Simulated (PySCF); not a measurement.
**SnAs: changing the method**

Starting from one script, swap the method and compare what comes out for SnAs.

Program: PySCF 2.14.0. Level of theory: each script names its method and basis. These are calculated values, not measurements.

### 1 The system as given

SnAs: 2 atoms, charge 0, spin multiplicity 2.

Bond lengths: Sn1–As2 2.525 Å.

### 2 The base run

Contents of input.py:

```python
from pyscf import gto, scf, mp

mol = gto.M(
    atom='Sn 0 0 0; As 0 0 2.525',
    basis='def2-svp',
    ecp={'Sn': 'def2-svp'},
    charge=0,
    spin=1,
    verbose=3,
)
mf = scf.UHF(mol)
mf.kernel()
mp.MP2(mf).kernel()
mf.dip_moment()
print('orbital energies (hartree):', [e[max(0, n-3):n+3].round(4) for e, n in zip(mf.mo_energy, mol.nelec)])
```

Started as:

```sh
> OMP_NUM_THREADS=1 python input.py
```

The program printed:

```text
WARN: HOMO -0.677819242374232 >= LUMO -0.677819242374232

converged SCF energy = -2447.22723352129  <S^2> = 0.78150728  2S+1 = 2.0312629
E(UMP2) = -2447.60247227185  E_corr = -0.375238750563901
E(SCS-UMP2) = -2447.57526093666  E_corr = -0.34802741537277
Dipole moment(X, Y, Z, Debye): -0.00000, -0.00000, -3.12312
orbital energies (hartree): [array([-3.554e-01, -2.760e-01, -2.760e-01,  1.000e-04,  1.000e-04,
        1.035e-01]), array([-0.4788, -0.2712, -0.2712, -0.0413,  0.0096,  0.0096])]
```

It took 1.4 s on 1 thread of Intel Xeon Platinum 8488C, shared host; peak memory 0.16 GiB.

Base result: E(SCF) = -2447.227234 Eh, E(MP2) − E(SCF) = -0.37524 Eh, ⟨S²⟩ = 0.782, μ = 3.12 D (of the SCF density).

The bond length is a typed value, not an optimised one.

### 3 ROHF

Variant 1 changes SCF type: UHF → ROHF.

Contents of input.py:

```python
from pyscf import gto, scf, mp

mol = gto.M(
    atom='Sn 0 0 0; As 0 0 2.525',
    basis='def2-svp',
    ecp={'Sn': 'def2-svp'},
    charge=0,
    spin=1,
    verbose=3,
)
mf = scf.ROHF(mol)
mf.kernel()
mp.MP2(mf).kernel()
mf.dip_moment()
print('orbital energies (hartree):', mf.mo_energy[..., max(0, mol.nelec[1]-3):mol.nelec[0]+3].round(4))
```

Started as:

```sh
> OMP_NUM_THREADS=1 python input.py
```

The program printed:

```text
converged SCF energy = -2447.2210478085

WARN: RMP2 method does not support ROHF method. ROHF object is converted to UHF object and UMP2 method is called.

E(UMP2) = -2447.6026303037  E_corr = -0.381582495204107
E(SCS-UMP2) = -2447.57514693497  E_corr = -0.354099126471924
Dipole moment(X, Y, Z, Debye):  0.00000,  0.00000, -3.10408
orbital energies (hartree): [-0.5086 -0.2743 -0.2743 -0.1954  0.0046  0.0046  0.1221]
```

Wall time 1.4 s (1 thread of Intel Xeon Platinum 8488C, shared host).

This run: E(SCF) = -2447.221048 Eh (+0.1683 eV from the base), E(MP2) − E(SCF) = -0.38158 Eh, μ = 3.10 D (of the SCF density).

On these ROHF orbitals the MP2 class gives a UMP2 expression without the singles term, not ROMP2.

### 4 O3lyp (UKS)

Variant 2 changes functional: none (Hartree–Fock) → o3lyp; SCF type: UHF → UKS; step after the SCF: mp2 → analyze.

input.py: that of step 2 with these lines changed.

```diff
@@ -1,2 +1,2 @@
-from pyscf import gto, scf, mp
+from pyscf import gto, dft
 
@@ -10,5 +10,5 @@
 )
-mf = scf.UHF(mol)
+mf = dft.UKS(mol, xc='o3lyp')
 mf.kernel()
-mp.MP2(mf).kernel()
+mf.mulliken_pop()
 mf.dip_moment()
```

Started as:

```sh
> OMP_NUM_THREADS=1 python input.py
```

The program printed:

```text
converged SCF energy = -2450.57426842667  <S^2> = 0.82608147  2S+1 = 2.0746869
 ** Mulliken pop       alpha | beta **
pop of  0 Sn 4s        0.79979 | 0.79985
pop of  0 Sn 5s        0.21801 | 0.21766
pop of  0 Sn 6s        0.70400 | 0.69481
pop of  0 Sn 7s        0.22639 | 0.21611
pop of  0 Sn 4px       0.54528 | 0.54190
pop of  0 Sn 4py       0.54528 | 0.54190
pop of  0 Sn 4pz       0.53841 | 0.54916
pop of  0 Sn 5px       0.45505 | 0.45950
pop of  0 Sn 5py       0.45505 | 0.45950
pop of  0 Sn 5pz       0.46402 | 0.44994
pop of  0 Sn 6px       0.12915 | 0.21601
pop of  0 Sn 6py       0.12915 | 0.21601
pop of  0 Sn 6pz       0.30861 | 0.03196
pop of  0 Sn 7px       0.13301 | 0.22822
pop of  0 Sn 7py       0.13301 | 0.22822
pop of  0 Sn 7pz       0.12982 | 0.01688
pop of  0 Sn 4dxy      0.97335 | 0.97249
pop of  0 Sn 4dyz      0.97175 | 0.97296
pop of  0 Sn 4dz^2     0.97038 | 0.97135
pop of  0 Sn 4dxz      0.97175 | 0.97296
pop of  0 Sn 4dx2-y2    0.97336 | 0.97249
pop of  0 Sn 5dxy      0.02664 | 0.02751
pop of  0 Sn 5dyz      0.03627 | 0.03531
pop of  0 Sn 5dz^2     0.03967 | 0.03442
pop of  0 Sn 5dxz      0.03627 | 0.03531
pop of  0 Sn 5dx2-y2    0.02664 | 0.02751
pop of  1 As 1s        0.99997 | 0.99997
pop of  1 As 2s        0.99985 | 0.99985
pop of  1 As 3s        0.99727 | 0.99723
pop of  1 As 4s        0.74440 | 0.73165
pop of  1 As 5s        0.22333 | 0.21684
pop of  1 As 2px       0.99953 | 0.99948
pop of  1 As 2py       0.99953 | 0.99948
pop of  1 As 2pz       0.99951 | 0.99935
pop of  1 As 3px       0.99622 | 0.99574
pop of  1 As 3py       0.99622 | 0.99574
pop of  1 As 3pz       0.99607 | 0.99415
pop of  1 As 4px       0.30322 | 0.21779
pop of  1 As 4py       0.30322 | 0.21779
pop of  1 As 4pz       0.32223 | 0.03789
pop of  1 As 5px       0.42787 | 0.32820
pop of  1 As 5py       0.42787 | 0.32820
pop of  1 As 5pz       0.31298 | 0.03705
pop of  1 As 3dxy      0.81624 | 0.81753
pop of  1 As 3dyz      0.81500 | 0.81726
pop of  1 As 3dz^2     0.81469 | 0.81698
pop of  1 As 3dxz      0.81500 | 0.81726
pop of  1 As 3dx2-y2    0.81624 | 0.81753
pop of  1 As 4dxy      0.17510 | 0.17431
pop of  1 As 4dyz      0.17591 | 0.17466
pop of  1 As 4dz^2     0.17629 | 0.17497
pop of  1 As 4dxz      0.17591 | 0.17466
pop of  1 As 4dx2-y2    0.17511 | 0.17431
pop of  1 As 5dxy      0.00865 | 0.00816
pop of  1 As 5dyz      0.01175 | 0.01297
pop of  1 As 5dz^2     0.01431 | 0.01190
pop of  1 As 5dxz      0.01175 | 0.01297
pop of  1 As 5dx2-y2    0.00865 | 0.00816
In total            28.00000 | 27.00000
 ** Mulliken atomic charges   ( Nelec_alpha | Nelec_beta ) **
charge of  0Sn =      0.16997  (    10.94010     10.88994 )
charge of  1As =     -0.16997  (    17.05990     16.11006 )
Dipole moment(X, Y, Z, Debye): -0.00000, -0.00000, -2.26498
orbital energies (hartree): [array([-0.2444, -0.2019, -0.2019, -0.0951, -0.0951, -0.0063]), array([-0.3888, -0.1888, -0.1888, -0.1753, -0.0891, -0.0891])]
```

It took 5.6 s on 1 thread of Intel Xeon Platinum 8488C, shared host.

Result: E(SCF) = -2450.574268 Eh, ⟨S²⟩ = 0.826, μ = 2.26 D.

### 5 B3lyp5 (UKS)

Variant 3 changes functional: none (Hartree–Fock) → b3lyp5; SCF type: UHF → UKS; step after the SCF: mp2 → analyze.

input.py: that of step 2 with these lines changed.

```diff
@@ -1,2 +1,2 @@
-from pyscf import gto, scf, mp
+from pyscf import gto, dft
 
@@ -10,5 +10,5 @@
 )
-mf = scf.UHF(mol)
+mf = dft.UKS(mol, xc='b3lyp5')
 mf.kernel()
-mp.MP2(mf).kernel()
+mf.mulliken_pop()
 mf.dip_moment()
```

Started as:

```sh
> OMP_NUM_THREADS=1 python input.py
```

The program printed:

```text
converged SCF energy = -2449.76162294781  <S^2> = 0.77398709  2S+1 = 2.0238449
 ** Mulliken pop       alpha | beta **
pop of  0 Sn 4s        0.79991 | 0.79995
pop of  0 Sn 5s        0.21770 | 0.21752
pop of  0 Sn 6s        0.69723 | 0.69316
pop of  0 Sn 7s        0.23769 | 0.22701
pop of  0 Sn 4px       0.54415 | 0.54246
pop of  0 Sn 4py       0.54415 | 0.54246
pop of  0 Sn 4pz       0.53810 | 0.54882
pop of  0 Sn 5px       0.45601 | 0.45831
pop of  0 Sn 5py       0.45601 | 0.45831
pop of  0 Sn 5pz       0.46399 | 0.44973
pop of  0 Sn 6px       0.14827 | 0.19194
pop of  0 Sn 6py       0.14827 | 0.19194
pop of  0 Sn 6pz       0.30756 | 0.02985
pop of  0 Sn 7px       0.15896 | 0.21229
pop of  0 Sn 7py       0.15896 | 0.21229
pop of  0 Sn 7pz       0.13688 | 0.01688
pop of  0 Sn 4dxy      0.97181 | 0.97154
pop of  0 Sn 4dyz      0.97056 | 0.97168
pop of  0 Sn 4dz^2     0.96912 | 0.96983
pop of  0 Sn 4dxz      0.97056 | 0.97168
pop of  0 Sn 4dx2-y2    0.97181 | 0.97154
pop of  0 Sn 5dxy      0.02819 | 0.02846
pop of  0 Sn 5dyz      0.03710 | 0.03585
pop of  0 Sn 5dz^2     0.04129 | 0.03529
pop of  0 Sn 5dxz      0.03710 | 0.03585
pop of  0 Sn 5dx2-y2    0.02819 | 0.02846
pop of  1 As 1s        0.99997 | 0.99997
pop of  1 As 2s        0.99985 | 0.99985
pop of  1 As 3s        0.99709 | 0.99707
pop of  1 As 4s        0.74963 | 0.74526
pop of  1 As 5s        0.21410 | 0.20479
pop of  1 As 2px       0.99951 | 0.99949
pop of  1 As 2py       0.99951 | 0.99949
pop of  1 As 2pz       0.99951 | 0.99934
pop of  1 As 3px       0.99560 | 0.99531
pop of  1 As 3py       0.99560 | 0.99531
pop of  1 As 3pz       0.99560 | 0.99335
pop of  1 As 4px       0.28024 | 0.23523
pop of  1 As 4py       0.28024 | 0.23523
pop of  1 As 4pz       0.32057 | 0.03814
pop of  1 As 5px       0.40667 | 0.35338
pop of  1 As 5py       0.40667 | 0.35338
pop of  1 As 5pz       0.30916 | 0.03129
pop of  1 As 3dxy      0.81295 | 0.81355
pop of  1 As 3dyz      0.81167 | 0.81321
pop of  1 As 3dz^2     0.81132 | 0.81289
pop of  1 As 3dxz      0.81167 | 0.81321
pop of  1 As 3dx2-y2    0.81295 | 0.81354
pop of  1 As 4dxy      0.17864 | 0.17829
pop of  1 As 4dyz      0.17951 | 0.17870
pop of  1 As 4dz^2     0.17998 | 0.17906
pop of  1 As 4dxz      0.17951 | 0.17870
pop of  1 As 4dx2-y2    0.17864 | 0.17829
pop of  1 As 5dxy      0.00841 | 0.00816
pop of  1 As 5dyz      0.01175 | 0.01215
pop of  1 As 5dz^2     0.01375 | 0.01092
pop of  1 As 5dxz      0.01175 | 0.01215
pop of  1 As 5dx2-y2    0.00841 | 0.00816
In total            28.00000 | 27.00000
 ** Mulliken atomic charges   ( Nelec_alpha | Nelec_beta ) **
charge of  0Sn =      0.14734  (    11.03957     10.81309 )
charge of  1As =     -0.14734  (    16.96043     16.18691 )
Dipole moment(X, Y, Z, Debye):  0.00000,  0.00000, -2.17032
orbital energies (hartree): [array([-0.2547, -0.2114, -0.2114, -0.0922, -0.0922, -0.0012]), array([-0.407 , -0.2018, -0.2018, -0.1721, -0.0866, -0.0866])]
```

Wall time 4.8 s (1 thread of Intel Xeon Platinum 8488C, shared host).

This run: E(SCF) = -2449.761623 Eh, ⟨S²⟩ = 0.774, μ = 2.17 D.

### 6 Comparison

```csv
run,E(SCF) (hartree),from base (eV),SCF dipole (D),after the SCF
base,-2447.227234,0,3.12,MP2 correlation -10.211 eV
ROHF,-2447.221048,+0.1683,3.10,MP2 correlation -10.383 eV
o3lyp (UKS),-2450.574268,not comparable,2.26,n/a
b3lyp5 (UKS),-2449.761623,not comparable,2.17,n/a
```

Wall time on 1 thread of Intel Xeon Platinum 8488C, shared host, start-up included: base 1.4 s; ROHF 1.4 s; o3lyp (UKS) 5.6 s; b3lyp5 (UKS) 4.8 s.

**Reading.** Total energies of different functionals can't be compared with each other; differences within one functional can. The dearest run is “o3lyp (UKS)”, at 5.6 s against 1.4 s.
